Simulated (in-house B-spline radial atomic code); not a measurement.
**Rg¹⁰⁺: excited configurations in jj coupling**

Wanted: excitation energies of Rg¹⁰⁺ as differences of total energies (ΔSCF).

Method: Dirac-Hartree-Fock, average of configuration, Fermi nucleus, basis-set limit. Code: in-house B-spline radial atomic code version 1.

## (1) Starting point

```
element       : roentgenium (Z = 111)
charge        : +10
electrons     : 101
configuration : 1s2 2s2 2p6 3s2 3p6 3d10 4s2 4p6 4d10 4f14 5s2 5p6 5d10 5f14 6s2 6p6 6d-1
Hamiltonian   : Dirac-Coulomb
nucleus       : Fermi, rms radius 6.052 fm
```

In configurations, a minus sign after the shell means j = l − 1/2 and a plus sign j = l + 1/2; the count of electrons follows.

The configuration is taken from the isoelectronic series, and need not be the lowest at this charge.

The run's settings:

```ini
Z = 111
electrons = 101.0
configuration = 1s2 2s2 2p6 3s2 3p6 3d10 4s2 4p6 4d10 4f14 5s2 5p6 5d10 5f14 6s2 6p6 6d-1
hamiltonian = dirac
method = hf
spin_polarised = False
nucleus = fermi
rms_radius = 6.0522139476378785
mass_number = 282
atomic_mass = 282.169343
speed_of_light = 137.035999084
```

From the earlier run of the reference: total energy -46147.020354 hartree. Levels, eight at most:

| orbital | occupation | energy (eV) | <r> (bohr) |
| --- | --- | --- | --- |
| 5d3/2 | 4 | -455.69 | 0.5897 |
| 5d5/2 | 6 | -425.99 | 0.6147 |
| 6s1/2 | 2 | -290.59 | 0.9422 |
| 6p1/2 | 2 | -247.57 | 0.9943 |
| 5f5/2 | 6 | -230.25 | 0.7095 |
| 5f7/2 | 8 | -223.96 | 0.7241 |
| 6p3/2 | 4 | -198.51 | 1.173 |
| 6d3/2 | 1 | -148.11 | 1.363 |

## (2) Configuration 1s2 2s2 2p6 3s2 3p6 3d10 4s2 4p6 4d10 4f14 5s2 5p6 5d10 5f14 6s2 6p-2 6p+3 6d+1 9f-1

The run's settings:

```ini
Z = 111
electrons = 101.0
configuration = 1s2 2s2 2p6 3s2 3p6 3d10 4s2 4p6 4d10 4f14 5s2 5p6 5d10 5f14 6s2 6p-2 6p+3 6d+1 9f-1
hamiltonian = dirac
method = hf
spin_polarised = False
nucleus = fermi
rms_radius = 6.0522139476378785
mass_number = 282
atomic_mass = 282.169343
speed_of_light = 137.035999084
```

From the run's result record (rounded, not every field):

```text
status: converged
iterations: 10
energy [hartree]: {"total": -46140.6866033, "kinetic": 65115.8145014, "nuclear": -126497.580886, "coulomb": 15897.9597598, "exact_exchange": -656.87997832}
breit [hartree]: {"gaunt": 85.55689, "retardation": -8.680468, "frequency_dependence": -2.449731}
qed [hartree]: {"uehling": -28.96414, "wichmann_kroll": 1.820945}
recoil [hartree]: 0.04384889
orbitals [hartree, bohr; first row names the columns]:
  - ["name", "occ", "eps", "<r>"]
  - ["1s1/2", 2.0, -6906.678, 0.0099944]
  - ["2s1/2", 2.0, -1410.2314, 0.040982]
  - ["2p1/2", 2.0, -1371.1904, 0.031926]
  - ["2p3/2", 4.0, -992.4651, 0.0451]
  - ["3s1/2", 2.0, -385.11372, 0.10847]
  - ["3p1/2", 2.0, -366.48916, 0.10044]
  - ["3p3/2", 4.0, -274.49315, 0.12384]
  - ["3d3/2", 4.0, -245.81333, 0.10574]
  - ["3d5/2", 6.0, -229.99447, 0.11214]
  - ["4s1/2", 2.0, -115.66159, 0.23298]
  - ["4p1/2", 2.0, -106.6001, 0.22868]
  - ["4p3/2", 4.0, -80.256501, 0.27066]
  - ["4d3/2", 4.0, -66.199359, 0.2624]
  - ["4d5/2", 6.0, -61.881789, 0.27375]
  - ["4f5/2", 6.0, -43.458047, 0.25326]
  - ["4f7/2", 8.0, -42.208153, 0.25855]
  - ["5s1/2", 2.0, -34.8751, 0.46489]
  - ["5p1/2", 2.0, -30.795015, 0.47341]
  - ["5p3/2", 4.0, -23.381657, 0.55569]
  - ["5d3/2", 4.0, -17.361255, 0.58924]
  - ["5d5/2", 6.0, -16.280936, 0.61367]
  - ["5f5/2", 6.0, -9.0678479, 0.70512]
  - ["5f7/2", 8.0, -8.8418417, 0.72069]
  - ["6s1/2", 2.0, -11.199249, 0.93522]
  - ["6p1/2", 2.0, -9.6035946, 0.98408]
  - ["6p3/2", 3.0, -7.8379941, 1.1592]
  - ["6d5/2", 1.0, -5.6941801, 1.3903]
  - ["9f5/2", 1.0, -1.1442022, 6.7123]
sum_r [bohr^k]: {"-1": 1140.428, "1": 46.19471, "2": 78.73358}
energy_minus_base [hartree]: 6.33375042
```

Wall time 1.9 s (1 thread, shared host).

energy_minus_base is the energy less that of the reference run.

## (3) 1s2 2s2 2p6 3s2 3p6 3d10 4s2 4p6 4d10 4f14 5s2 5p6 5d10 5f14 6s2 6p6 7d+1

The run's settings:

```ini
Z = 111
electrons = 101.0
configuration = 1s2 2s2 2p6 3s2 3p6 3d10 4s2 4p6 4d10 4f14 5s2 5p6 5d10 5f14 6s2 6p6 7d+1
hamiltonian = dirac
method = hf
spin_polarised = False
nucleus = fermi
rms_radius = 6.0522139476378785
mass_number = 282
atomic_mass = 282.169343
speed_of_light = 137.035999084
```

Result record:

```text
status: converged
iterations: 10
energy [hartree]: {"total": -46144.5522116, "kinetic": 65120.0638501, "nuclear": -126539.37896, "coulomb": 15932.6528253, "exact_exchange": -657.889926934}
breit [hartree]: {"gaunt": 85.5669, "retardation": -8.682382, "frequency_dependence": -2.451864}
qed [hartree]: {"uehling": -28.96375, "wichmann_kroll": 1.820927}
recoil [hartree]: 0.04385564
orbitals [hartree, bohr; first row names the columns]:
  - ["name", "occ", "eps", "<r>"]
  - ["1s1/2", 2.0, -6906.3033, 0.0099944]
  - ["2s1/2", 2.0, -1409.8743, 0.040982]
  - ["2p1/2", 2.0, -1370.8278, 0.031927]
  - ["2p3/2", 4.0, -992.11063, 0.0451]
  - ["3s1/2", 2.0, -384.76874, 0.10847]
  - ["3p1/2", 2.0, -366.14162, 0.10044]
  - ["3p3/2", 4.0, -274.14987, 0.12384]
  - ["3d3/2", 4.0, -245.46662, 0.10574]
  - ["3d5/2", 6.0, -229.6478, 0.11214]
  - ["4s1/2", 2.0, -115.32049, 0.23298]
  - ["4p1/2", 2.0, -106.25619, 0.22868]
  - ["4p3/2", 4.0, -79.917367, 0.27065]
  - ["4d3/2", 4.0, -65.855721, 0.2624]
  - ["4d5/2", 6.0, -61.537549, 0.27377]
  - ["4f5/2", 6.0, -43.113821, 0.25327]
  - ["4f7/2", 8.0, -41.864266, 0.25856]
  - ["5s1/2", 2.0, -34.5421, 0.46485]
  - ["5p1/2", 2.0, -30.456176, 0.47344]
  - ["5p3/2", 4.0, -23.051655, 0.55515]
  - ["5d3/2", 4.0, -17.024353, 0.58961]
  - ["5d5/2", 6.0, -15.944433, 0.6144]
  - ["5f5/2", 6.0, -8.7376644, 0.70695]
  - ["5f7/2", 8.0, -8.5140583, 0.72251]
  - ["6s1/2", 2.0, -10.939133, 0.93865]
  - ["6p1/2", 2.0, -9.3162333, 0.98756]
  - ["6p3/2", 4.0, -7.5291746, 1.1634]
  - ["7d5/2", 1.0, -2.9611283, 2.6119]
sum_r [bohr^k]: {"-1": 1140.804, "1": 41.92312, "2": 35.2219}
energy_minus_base [hartree]: 2.46814217
```

Wall time 1.7 s (1 thread, shared host).

## (4) Run with 1s2 2s2 2p6 3s2 3p6 3d10 4s2 4p6 4d10 4f14 5s2 5p6 5d10 5f14 6s2 6p-1 6p+4 6d+1 7p-1

The run's settings:

```ini
Z = 111
electrons = 101.0
configuration = 1s2 2s2 2p6 3s2 3p6 3d10 4s2 4p6 4d10 4f14 5s2 5p6 5d10 5f14 6s2 6p-1 6p+4 6d+1 7p-1
hamiltonian = dirac
method = hf
spin_polarised = False
nucleus = fermi
rms_radius = 6.0522139476378785
mass_number = 282
atomic_mass = 282.169343
speed_of_light = 137.035999084
```

Result record:

```text
status: converged
iterations: 22
energy [hartree]: {"total": -46142.0208134, "kinetic": 65112.339766, "nuclear": -126522.932644, "coulomb": 15925.2905147, "exact_exchange": -656.71844992}
breit [hartree]: {"gaunt": 85.54716, "retardation": -8.681015, "frequency_dependence": -2.452942}
qed [hartree]: {"uehling": -28.96162, "wichmann_kroll": 1.820764}
recoil [hartree]: 0.04387126
orbitals [hartree, bohr; first row names the columns]:
  - ["name", "occ", "eps", "<r>"]
  - ["1s1/2", 2.0, -6906.4264, 0.0099944]
  - ["2s1/2", 2.0, -1409.9603, 0.040982]
  - ["2p1/2", 2.0, -1370.9122, 0.031926]
  - ["2p3/2", 4.0, -992.19512, 0.0451]
  - ["3s1/2", 2.0, -384.8416, 0.10847]
  - ["3p1/2", 2.0, -366.20897, 0.10044]
  - ["3p3/2", 4.0, -274.22303, 0.12384]
  - ["3d3/2", 4.0, -245.5383, 0.10574]
  - ["3d5/2", 6.0, -229.7217, 0.11214]
  - ["4s1/2", 2.0, -115.39161, 0.23297]
  - ["4p1/2", 2.0, -106.31898, 0.2287]
  - ["4p3/2", 4.0, -79.989061, 0.27064]
  - ["4d3/2", 4.0, -65.924603, 0.26239]
  - ["4d5/2", 6.0, -61.611315, 0.27375]
  - ["4f5/2", 6.0, -43.1845, 0.25326]
  - ["4f7/2", 8.0, -41.936697, 0.25855]
  - ["5s1/2", 2.0, -34.609386, 0.46483]
  - ["5p1/2", 2.0, -30.507021, 0.47389]
  - ["5p3/2", 4.0, -23.120413, 0.55472]
  - ["5d3/2", 4.0, -17.077199, 0.58824]
  - ["5d5/2", 6.0, -16.012498, 0.6136]
  - ["5f5/2", 6.0, -8.779752, 0.7035]
  - ["5f7/2", 8.0, -8.5709092, 0.72041]
  - ["6s1/2", 2.0, -10.891024, 0.93647]
  - ["6p1/2", 1.0, -8.1985779, 1.3811]
  - ["6p3/2", 4.0, -7.5357283, 1.1622]
  - ["6d5/2", 1.0, -5.4407029, 1.3919]
  - ["7p1/2", 1.0, -5.3412378, 1.539]
sum_r [bohr^k]: {"-1": 1140.656, "1": 41.58991, "2": 32.75861}
energy_minus_base [hartree]: 4.9995403
```

It took 2.8 s on 1 thread, shared host.

## (5) Run with 1s2 2s2 2p6 3s2 3p6 3d10 4s2 4p6 4d10 4f14 5s2 5p6 5d10 5f14 6s2 6p6 6d+1

The run's settings:

```ini
Z = 111
electrons = 101.0
configuration = 1s2 2s2 2p6 3s2 3p6 3d10 4s2 4p6 4d10 4f14 5s2 5p6 5d10 5f14 6s2 6p6 6d+1
hamiltonian = dirac
method = hf
spin_polarised = False
nucleus = fermi
rms_radius = 6.0522139476378785
mass_number = 282
atomic_mass = 282.169343
speed_of_light = 137.035999084
```

Result record:

```text
status: converged
iterations: 10
energy [hartree]: {"total": -46146.8506192, "kinetic": 65122.0022391, "nuclear": -126570.608254, "coulomb": 15959.9275057, "exact_exchange": -658.172109858}
breit [hartree]: {"gaunt": 85.56761, "retardation": -8.682646, "frequency_dependence": -2.451757}
qed [hartree]: {"uehling": -28.96344, "wichmann_kroll": 1.820908}
recoil [hartree]: 0.04385391
orbitals [hartree, bohr; first row names the columns]:
  - ["name", "occ", "eps", "<r>"]
  - ["1s1/2", 2.0, -6906.0188, 0.0099944]
  - ["2s1/2", 2.0, -1409.5879, 0.040982]
  - ["2p1/2", 2.0, -1370.5409, 0.031927]
  - ["2p3/2", 4.0, -991.82512, 0.0451]
  - ["3s1/2", 2.0, -384.48721, 0.10847]
  - ["3p1/2", 2.0, -365.85949, 0.10044]
  - ["3p3/2", 4.0, -273.8692, 0.12384]
  - ["3d3/2", 4.0, -245.18431, 0.10574]
  - ["3d5/2", 6.0, -229.36721, 0.11214]
  - ["4s1/2", 2.0, -115.04327, 0.23298]
  - ["4p1/2", 2.0, -105.97845, 0.22869]
  - ["4p3/2", 4.0, -79.641175, 0.27065]
  - ["4d3/2", 4.0, -65.57879, 0.26241]
  - ["4d5/2", 6.0, -61.26304, 0.27377]
  - ["4f5/2", 6.0, -42.836908, 0.25328]
  - ["4f7/2", 8.0, -41.588052, 0.25857]
  - ["5s1/2", 2.0, -34.271666, 0.46489]
  - ["5p1/2", 2.0, -30.184569, 0.47349]
  - ["5p3/2", 4.0, -22.784384, 0.5552]
  - ["5d3/2", 4.0, -16.755491, 0.58979]
  - ["5d5/2", 6.0, -15.680808, 0.61459]
  - ["5f5/2", 6.0, -8.473541, 0.70823]
  - ["5f7/2", 8.0, -8.2537095, 0.72465]
  - ["6s1/2", 2.0, -10.693428, 0.94185]
  - ["6p1/2", 2.0, -9.0715905, 0.9913]
  - ["6p3/2", 4.0, -7.3331923, 1.1728]
  - ["6d5/2", 1.0, -5.2707423, 1.416]
sum_r [bohr^k]: {"-1": 1141.086, "1": 40.80621, "2": 30.08726}
energy_minus_base [hartree]: 0.169734555
```

Run time: 1.6 s. Hardware: 1 thread, shared host.

## (6) All configurations in order

| net move | configuration | energy above the reference (eV) | largest <r> (bohr) |
| --- | --- | --- | --- |
| 6d3/2 → 6d5/2 | 1s2 2s2 2p6 3s2 3p6 3d10 4s2 4p6 4d10 4f14 5s2 5p6 5d10 5f14 6s2 6p6 6d+1 | 4.619 | 1.42 |
| 6d3/2 → 7d5/2 | 1s2 2s2 2p6 3s2 3p6 3d10 4s2 4p6 4d10 4f14 5s2 5p6 5d10 5f14 6s2 6p6 7d+1 | 67.162 | 2.61 |
| 6d3/2, 6p1/2 → 6d5/2, 7p1/2 | 1s2 2s2 2p6 3s2 3p6 3d10 4s2 4p6 4d10 4f14 5s2 5p6 5d10 5f14 6s2 6p-1 6p+4 6d+1 7p-1 | 136.04 | 1.54 |
| 6d3/2, 6p3/2 → 6d5/2, 9f5/2 | 1s2 2s2 2p6 3s2 3p6 3d10 4s2 4p6 4d10 4f14 5s2 5p6 5d10 5f14 6s2 6p-2 6p+3 6d+1 9f-1 | 172.35 | 6.71 |

What this shows: At the bottom stands 6d3/2 → 6d5/2 (4.619 eV), at the top 6d3/2, 6p3/2 → 6d5/2, 9f5/2 (172.35 eV). 1 of them lies more than 2 % above the ionisation threshold that Koopmans' theorem gives (148.11 eV), where such states can decay by emitting an electron. Two partly filled shells share a symmetry and can mix in the average, which may lower the energy, for: 6d3/2, 6p1/2 → 6d5/2, 7p1/2. These are averages over configurations, without correlation, not spectroscopic levels.
